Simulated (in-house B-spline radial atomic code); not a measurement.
**Mt¹⁰⁴⁺: symmetry-violating constants of one valence electron**

How strongly does Mt¹⁰⁴⁺ (core [He] 2s2) respond to a weak charge, an electron EDM and a larger nucleus? Each constant is a sum over states, at Dirac-Hartree-Fock, with RPA, and on Brueckner orbitals.

Method: Dirac-Hartree-Fock, RPA and Brueckner orbitals, sums over states, B-spline basis. Code: an in-house B-spline radial atomic code, version 1.

## 1. The system

```
element     : meitnerium (Z = 109)
charge      : +104
closed core : [He] 2s2
nucleus     : mass number 277, rms radius 6.020 fm
```

## 2. The run

Settings of the run, as the program recorded them:

```ini
basis_form = 2
Z = 109
core_configuration = [He] 2s2
rms_radius = 6.019619753085271
mass_number = 277
speed_of_light = 137.035999084
box_radius = 0.667
lmax = 6
intervals = 51
virtual_cutoff = 23762.0
```

Run with:

```
$ python run_mb.py task.json out
```

From the run's result record (rounded, not every field):

```text
status: converged
levels_used [hartree]:
  3s1/2: [-764.0831, -764.192]
  4s1/2: [-410.5289, -410.5583]
  5s1/2: [-254.656, -254.6684]
  2p1/2: [-1820.187, -1820.105]
  3p1/2: [-758.218, -758.251]
  4p1/2: [-408.2839, -408.2949]
  2p3/2: [-1454.379, -1454.391]
  3p3/2: [-650.5491, -650.5635]
  4p3/2: [-363.945, -363.9507]
  3d3/2: [-646.9254, -647.1907]
  4d3/2: [-362.5313, -362.6405]
  5d3/2: [-230.5716, -230.6263]
  3d5/2: [-624.1745, -624.1952]
  4d5/2: [-352.7966, -352.8039]
  5d5/2: [-225.5197, -225.5232]
lowest_core_excitation [hartree]: 12.437
```

Run time: 2.2 s. Hardware: 1 thread of Arm Neoverse V2, shared host; peak memory 0.16 GiB.

Valence levels (eV):

| state | DHF | Brueckner | shift |
| --- | --- | --- | --- |
| 3s1/2 | -20791.8 | -20794.7 | -2.96 |
| 4s1/2 | -11171.1 | -11171.9 | -0.802 |
| 5s1/2 | -6929.54 | -6929.88 | -0.336 |
| 2p1/2 | -49529.8 | -49527.6 | 2.25 |
| 3p1/2 | -20632.2 | -20633.1 | -0.897 |
| 4p1/2 | -11110.0 | -11110.3 | -0.300 |
| 2p3/2 | -39575.7 | -39576.0 | -0.332 |
| 3p3/2 | -17702.3 | -17702.7 | -0.391 |
| 4p3/2 | -9903.45 | -9903.60 | -0.154 |

## 3. Parity-violating amplitudes

In the record:

```text
pnc:
  - ["4s1/2", "3s1/2", 0.32882, 0.38093, 0.37901]
  - ["3d3/2", "3s1/2", 1.4095, 1.8266, 1.8072]
  - ["3p1/2", "2p1/2", 0.062796, 0.23825, 0.22679]
  - ["2p3/2", "2p1/2", 0.35816, 0.81524, 0.77729]
  - ["5s1/2", "3s1/2", 0.14766, 0.16267, 0.1622]
```

Size of E1 per unit weak charge (10⁻¹¹ e bohr):

| pair of states | DHF | RPA | Brueckner + RPA |
| --- | --- | --- | --- |
| 4s1/2 – 3s1/2 | 0.3288 | 0.3809 | 0.3790 |
| 3d3/2 – 3s1/2 | 1.409 | 1.827 | 1.807 |
| 3p1/2 – 2p1/2 | 0.06280 | 0.2382 | 0.2268 |
| 2p3/2 – 2p1/2 | 0.3582 | 0.8152 | 0.7773 |
| 5s1/2 – 3s1/2 | 0.1477 | 0.1627 | 0.1622 |

## 4. T-violating constants

From the result record:

```text
edm:
  - ["3s1/2", 2266.2, 4225.8, 4169.8, -19.281, -35.593, -35.121]
  - ["4s1/2", 4746.7, 7932.4, 7864.6, -40.661, -67.186, -66.611]
  - ["2p1/2", -449.73, -5057.5, -4821.2, 3.747, 42.111, 40.143]
  - ["3p1/2", -2286.7, -4262.2, -4206.2, 19.457, 35.901, 35.429]
```

Enhancement factor of the electron EDM:

| state | DHF | RPA | Brueckner + RPA |
| --- | --- | --- | --- |
| 3s1/2 | 2266 | 4226 | 4170 |
| 4s1/2 | 4747 | 7932 | 7865 |
| 2p1/2 | -449.7 | -5058 | -4821 |
| 3p1/2 | -2287 | -4262 | -4206 |

## 5. Response to the nuclear radius

From the result record:

```text
field_shift [state, GHz/fm^2 (three levels)]:
  - ["3s1/2", 297930.0, 295330.0, 295160.0]
  - ["4s1/2", 120960.0, 119810.0, 119750.0]
  - ["2p1/2", 198120.0, 165840.0, 165910.0]
  - ["3p1/2", 67619.0, 58999.0, 59008.0]
  - ["2p3/2", 1.8115, -14758.0, -14759.0]
  - ["3p3/2", 0.73891, -3685.2, -3685.5]
  - ["3d3/2", 0.013764, -2485.6, -2491.5]
  - ["4d3/2", 0.0086241, -997.91, -999.38]
  - ["3d5/2", 2.9465e-07, -1927.6, -1927.9]
  - ["4d5/2", 1.912e-07, -782.78, -782.83]
```

Field-shift constants (GHz/fm²):

| state | DHF | RPA | Brueckner + RPA |
| --- | --- | --- | --- |
| 3s1/2 | 297930 | 295330 | 295160 |
| 4s1/2 | 120960 | 119810 | 119750 |
| 2p1/2 | 198120 | 165840 | 165910 |
| 3p1/2 | 67619 | 58999 | 59008 |
| 2p3/2 | 1.812 | -14758 | -14759 |
| 3p3/2 | 0.7389 | -3685 | -3686 |
| 3d3/2 | 0.01376 | -2486 | -2492 |
| 4d3/2 | 0.008624 | -997.9 | -999.4 |

## 6. What came out

| quantity | value |
| --- | --- |
| E1 (4s1/2 – 3s1/2) per unit weak charge | 0.3790 × 10⁻¹¹ e bohr |
| EDM enhancement, 3s1/2 | 4170 |
| atomic EDM per C_SP and nucleon, 3s1/2 | -35.12 × 10⁻²⁰ e cm |
| field shift, 3s1/2 | 295160 GHz/fm² |

**Reading.** The 4s1/2 – 3s1/2 amplitude changes by +16 % from DHF to RPA and by -0.50 % more on Brueckner orbitals. The EDM enhancement of 3s1/2 is 4170, so in that state the EDM exceeds the electron's own. It is not the lowest valence state computed (2p1/2). These effects come from s and p1/2 electrons at the nucleus and grow steeply with Z. 2p3/2 has no density at the nucleus, so its DHF field shift is near zero; the RPA value, -14758 GHz/fm², comes from the core's response and has the opposite sign to that of the s states. Breit, QED, the neutron skin and higher orders are left out.
